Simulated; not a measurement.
# Al4C: the cost of one run

Method: DFT PBEsol, scalar-relativistic, plane waves, PAW.

1 further run of the same task is left out (set aside as unsound or not needed).

## 1. The system as given

It takes space group Pmm2 (No. 25, orthorhombic). Conventional cell: a = 2.839 Å, b = 4.015 Å, c = 19.716 Å, α = 90.00°, β = 90.00°, γ = 90.00°. Al (site symmetry mm2) has 7 Al at 2.84 to 2.88 Å as nearest neighbours. Al (site symmetry mm2) has 11 Al at 2.80 to 2.86 Å as nearest neighbours. Al (site symmetry mm2) has 11 Al at 2.80 to 2.88 Å as nearest neighbours. Al (site symmetry mm2) is surrounded by 1 C at 1.98 Å. Around C (site symmetry mm2) lie 1 Al at 1.98 Å.

Coordinates:

```
Al C
1.0
     2.83908    0.00000    0.00000
     0.00000    4.01506    0.00000
     0.00000    0.00000   19.71630
Al C
4 1
Direct
  0.50000 0.50000 0.20288
  0.00000 0.00000 0.27488
  0.50000 0.50000 0.34897
  0.00000 0.00000 0.41673
  0.00000 0.00000 0.51715
```

This is the geometry of the first run shown, built on a cell relaxed beforehand with the same method.

## 2. What is varied

Atoms count from 1 in the order of the input.

C is moved over the surface cell; relaxed at each place: the height of the adsorbate's atoms; substrate rigid; the origin of the map has the adsorbate above Al4.

The axes are (1) position of C5 along the first surface vector, from above Al4: 6 values from 0.000 to 0.833, periodic; (2) position of C5 along the second surface vector, from above Al4: 10 values from 0.0 to 0.9, periodic.

Relaxed at each point: the height of the adsorbate's atoms; substrate rigid. Points are written as (first, second).

The two vectors of the plane (Å): (2.839, 0.000, 0.000); (0.000, 4.015, 0.000).

## 3. Point (0/6, 0/10) of the map's two axes

Contents of input.yaml:

```yaml
crystal:
  lattice:
    - [2.8390753325, 0.0, 0.0]
    - [0.0, 4.0150588398, 0.0]
    - [0.0, 0.0, 19.7163007654]
  atoms:
    - { symbol: Al, position: [0.5, 0.5, 0.202877814] }
    - { symbol: Al, position: [0.0, 0.0, 0.2748759887] }
    - { symbol: Al, position: [0.5, 0.5, 0.3489712107] }
    - { symbol: Al, position: [0.0, 0.0, 0.4167262847] }
    - { symbol: C, position: [0.0, 0.0, 0.5171508026] }
basis:
  ecutwfc: 420
kpoints:
  mp_grid: { grid: [9, 7, 1] }
hamiltonian:
  xc: pbesol
  pseudopotentials: { kind: paw, paw: { folder: soft_1 } }
scf:
  occupations: { method: gaussian, width: 0.1 }
output:
  forces: true
  eigenvalues: true
relax:
  adjacent_minimum: "off"
  f_tol: 0.025
  max_steps: 16
  constraints: [{ sites: [0, 1, 2, 3] }, { sites: [4], fix: xy }]
efield:
  axis: 3
  dipole_correction: true
  ramp_width: 0.04
```

Started as:

```console
$ dft run input.yaml --threads 1 --pin off --max-ram 3072MiB --backend cpu --events-out ev --progress --plain --runs-dir out
```

What time and memory should one allow on 1 thread of Intel Xeon 6975P-C (Granite Rapids), shared host?

About 7.1 s, with a peak of 0.43 GiB.
